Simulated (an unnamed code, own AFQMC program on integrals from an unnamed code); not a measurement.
# GeNH3 (triplet): AFQMC on the coupled-cluster ladder at scale of all distances = 1.301, cc-pVDZ, part 2 of 2

unnamed code, Gaussian basis, and an in-house AFQMC program on its integrals; all values are calculated; cc-pVDZ, frozen cores.

### Step 12. Phaseless AFQMC, CISD trial on ROHF

It reads the integrals that the CCSD(T) run on this determinant wrote.

Started as:

```bash
> afqmc ham --method phaseless --trial cisd --walkers 60 --populations 1 --least-time 40 --time-step 0.005 --steps-per-block 50 --equilibration-blocks 40 --max-blocks 300 --target-error 0.00084 --factor-cut 1e-05 --start spin_pure --seed 7858 --release-times 0.24,0.51,0.99,1.62,2.4 --release-step 0.03 --release-every 4 --taylor-order 6
```

Standard output:

```text
orbitals 41  electrons 7 5  factors 298 of 597
reference energy -2131.27332967 Eh
CCSD correlation -0.27967312 Eh in 16 cycles, weight of the determinant in the CISD state 0.7825
energy of the start -2131.553002 Eh
 block  time / (1/Eh)  mean weight  energy / Eh
     1     0.250  0.9988  -2131.547086
     2     0.500  1.0004  -2131.548737
     3     0.750  0.9990  -2131.550204
     4     1.000  0.9979  -2131.555113
     5     1.250  1.0002  -2131.555751
     6     1.500  0.9999  -2131.554407
     7     1.750  1.0021  -2131.558779
     8     2.000  0.9999  -2131.564132
     9     2.250  1.0025  -2131.568603
    10     2.500  1.0018  -2131.560502
    11     2.750  0.9993  -2131.559638
    16     4.000  0.9995  -2131.560507
    21     5.250  1.0004  -2131.561949
    26     6.500  0.9996  -2131.557185
    31     7.750  0.9966  -2131.559069
    36     9.000  1.0016  -2131.556978
    41    10.250  1.0003  -2131.560319
    46    11.500  1.0010  -2131.565821
    51    12.750  0.9990  -2131.564839
    56    14.000  0.9964  -2131.561552
    61    15.250  1.0000  -2131.566983
    66    16.500  0.9982  -2131.564365
    71    17.750  0.9976  -2131.574021
    76    19.000  0.9991  -2131.559113
    81    20.250  1.0017  -2131.561626
    86    21.500  0.9997  -2131.560708
    91    22.750  1.0000  -2131.557742
    96    24.000  1.0007  -2131.569675
   101    25.250  0.9987  -2131.570632
   106    26.500  0.9979  -2131.560138
   111    27.750  0.9998  -2131.587029
   116    29.000  0.9937  -2131.562334
   121    30.250  1.0016  -2131.559281
   126    31.500  0.9996  -2131.555641
   131    32.750  0.9996  -2131.564990
   136    34.000  0.9997  -2131.562932
   141    35.250  0.9990  -2131.558384
   146    36.500  1.0002  -2131.564989
   151    37.750  0.9994  -2131.567845
   156    39.000  1.0017  -2131.556411
   161    40.250  0.9999  -2131.565386
   166    41.500  0.9996  -2131.575740
   171    42.750  0.9976  -2131.558978
   176    44.000  0.9986  -2131.555431
   181    45.250  1.0002  -2131.561224
   186    46.500  1.0002  -2131.565491
   191    47.750  1.0018  -2131.566313
   196    49.000  1.0023  -2131.567087
blocks merged  error / Eh  count
     1  0.000460  160
     2  0.000540  80
     4  0.000666  40
     8  0.000716  20
    16  0.000731  10
released: time / (1/Eh)  energy / Eh  error  mean overlap
  0.24  -2131.564782  0.001198  1.0066
  0.51  -2131.564827  0.000899  1.0126
  0.99  -2131.565504  0.001351  1.0202
  1.62  -2131.565910  0.001223  1.0348
  2.40  -2131.564449  0.001206  1.0976
energy -2131.564683 +/- 0.000716 Eh
```

Energy -58002.8299 ± 0.0195 eV. Caveats: constraint bias not in the error.

### Step 13. Phaseless AFQMC, single-determinant trial on ROHF

It reads the integrals that the CCSD(T) run on this determinant wrote.

Started as:

```bash
> afqmc ham --method phaseless --trial hf --walkers 120 --populations 1 --least-time 40 --time-step 0.005 --steps-per-block 20 --equilibration-blocks 160 --max-blocks 600 --target-error 0.00252 --factor-cut 1e-05 --start spin_pure --seed 3966 --taylor-order 6
```

Standard output:

```text
orbitals 41  electrons 7 5  factors 298 of 597
reference energy -2131.27332967 Eh
CCSD correlation -0.27967312 Eh in 16 cycles, weight of the determinant in the CISD state 0.7825
energy of the start -2131.273336 Eh
 block  time / (1/Eh)  mean weight  energy / Eh
     1     0.100  1.0007  -2131.321319
     2     0.200  1.0029  -2131.352412
     3     0.300  1.0015  -2131.384778
     4     0.400  1.0028  -2131.410587
     5     0.500  1.0009  -2131.413288
     6     0.600  1.0002  -2131.442387
     7     0.700  0.9982  -2131.447716
     8     0.800  0.9994  -2131.458699
     9     0.900  1.0011  -2131.463259
    10     1.000  1.0001  -2131.475966
    20     2.000  0.9979  -2131.505600
    39     3.900  1.0017  -2131.549168
    58     5.800  0.9996  -2131.552684
    77     7.700  1.0011  -2131.594955
    96     9.600  1.0021  -2131.547966
   115    11.500  1.0004  -2131.550066
   134    13.400  1.0005  -2131.574782
   153    15.300  0.9986  -2131.554556
   172    17.200  0.9991  -2131.588102
   191    19.100  1.0012  -2131.553086
   210    21.000  1.0015  -2131.568729
   229    22.900  0.9997  -2131.551114
   248    24.800  1.0004  -2131.627854
   267    26.700  1.0009  -2131.560992
   286    28.600  1.0015  -2131.563893
   305    30.500  0.9977  -2131.573713
   324    32.400  0.9997  -2131.541298
   343    34.300  0.9990  -2131.539931
   362    36.200  1.0014  -2131.551894
   381    38.100  0.9986  -2131.554813
   400    40.000  0.9925  -2131.550249
   419    41.900  0.9995  -2131.545746
   438    43.800  0.9977  -2131.560665
   457    45.700  0.9986  -2131.545790
   476    47.600  1.0002  -2131.583053
   495    49.500  1.0007  -2131.564045
   514    51.400  1.0005  -2131.578773
   533    53.300  0.9998  -2131.564826
   552    55.200  0.9989  -2131.549328
   571    57.100  0.9995  -2131.532772
   590    59.000  1.0009  -2131.637474
   609    60.900  0.9995  -2131.552254
   628    62.800  0.9999  -2131.515846
   647    64.700  1.0004  -2131.554441
   666    66.600  1.0016  -2131.572674
   685    68.500  1.0003  -2131.532255
   704    70.400  1.0016  -2131.508786
   723    72.300  1.0002  -2131.560577
   742    74.200  0.9982  -2131.558819
blocks merged  error / Eh  count
     1  0.001019  600
     2  0.001387  300
     4  0.001860  150
     8  0.002448  75
    16  0.003018  37
    32  0.003118  18
    64  0.003062  9
energy -2131.557299 +/- 0.003118 Eh
```

Energy -58002.6290 ± 0.0849 eV. Caveats: constraint bias not in the error.

### Step 14. All levels side by side

On the UHF determinant, counted from CCSD(T) (a yardstick, not exact):

```csv
level,energy (eV),from CCSD(T) (meV),statistical error (meV)
HF,-57995.9562,+6825.9,
MP2,-58000.8619,+1920.2,
CCSD,-58002.5482,+233.9,
CCSD(T),-58002.7821,0.0,
"Phaseless AFQMC, single-determinant trial, step 0.005, 120 walkers",-58002.8825,-100.3,67.5
```

On the ROHF determinant, counted from CCSD(T) (a yardstick, not exact):

| level | energy (eV) | from CCSD(T) (meV) | statistical error (meV) |
| --- | --- | --- | --- |
| HF | -57994.9018 | +7908.4 |  |
| MP2 | -58000.9533 | +1856.9 |  |
| CCSD | -58002.5121 | +298.1 |  |
| CCSD(T) | -58002.8102 | 0.0 |  |
| Phaseless AFQMC, CISD trial, step 0.005, 60 walkers | -58002.8299 | -19.7 | 19.5 |
| Phaseless AFQMC, single-determinant trial, step 0.005, 120 walkers | -58002.6290 | +181.2 | 84.9 |

The functionals' totals stand on their own zeros and serve differences with other points: PBE -58038.487 eV; r2SCAN -58047.664 eV; PBE0 -58039.731 eV; B3LYP -58050.217 eV; wB97M-V -58044.411 eV; B2PLYP -58035.625 eV.

### Step 15. What came out

The summary covers parts 1 to 2.

| quantity | value |
| --- | --- |
| Phaseless AFQMC, single-determinant trial on UHF from CCSD(T) | -100.3 ± 67.5 meV |
| Phaseless AFQMC, CISD trial on ROHF from CCSD(T) | -19.7 ± 19.5 meV |
| Phaseless AFQMC, single-determinant trial on ROHF from CCSD(T) | +181.2 ± 84.9 meV |

In words: On ROHF the phaseless walk with the CISD trial lies -19.7 meV from CCSD(T), within three error bars. Error bars are statistical and leave out the constraint, the time step and what remains of the start.
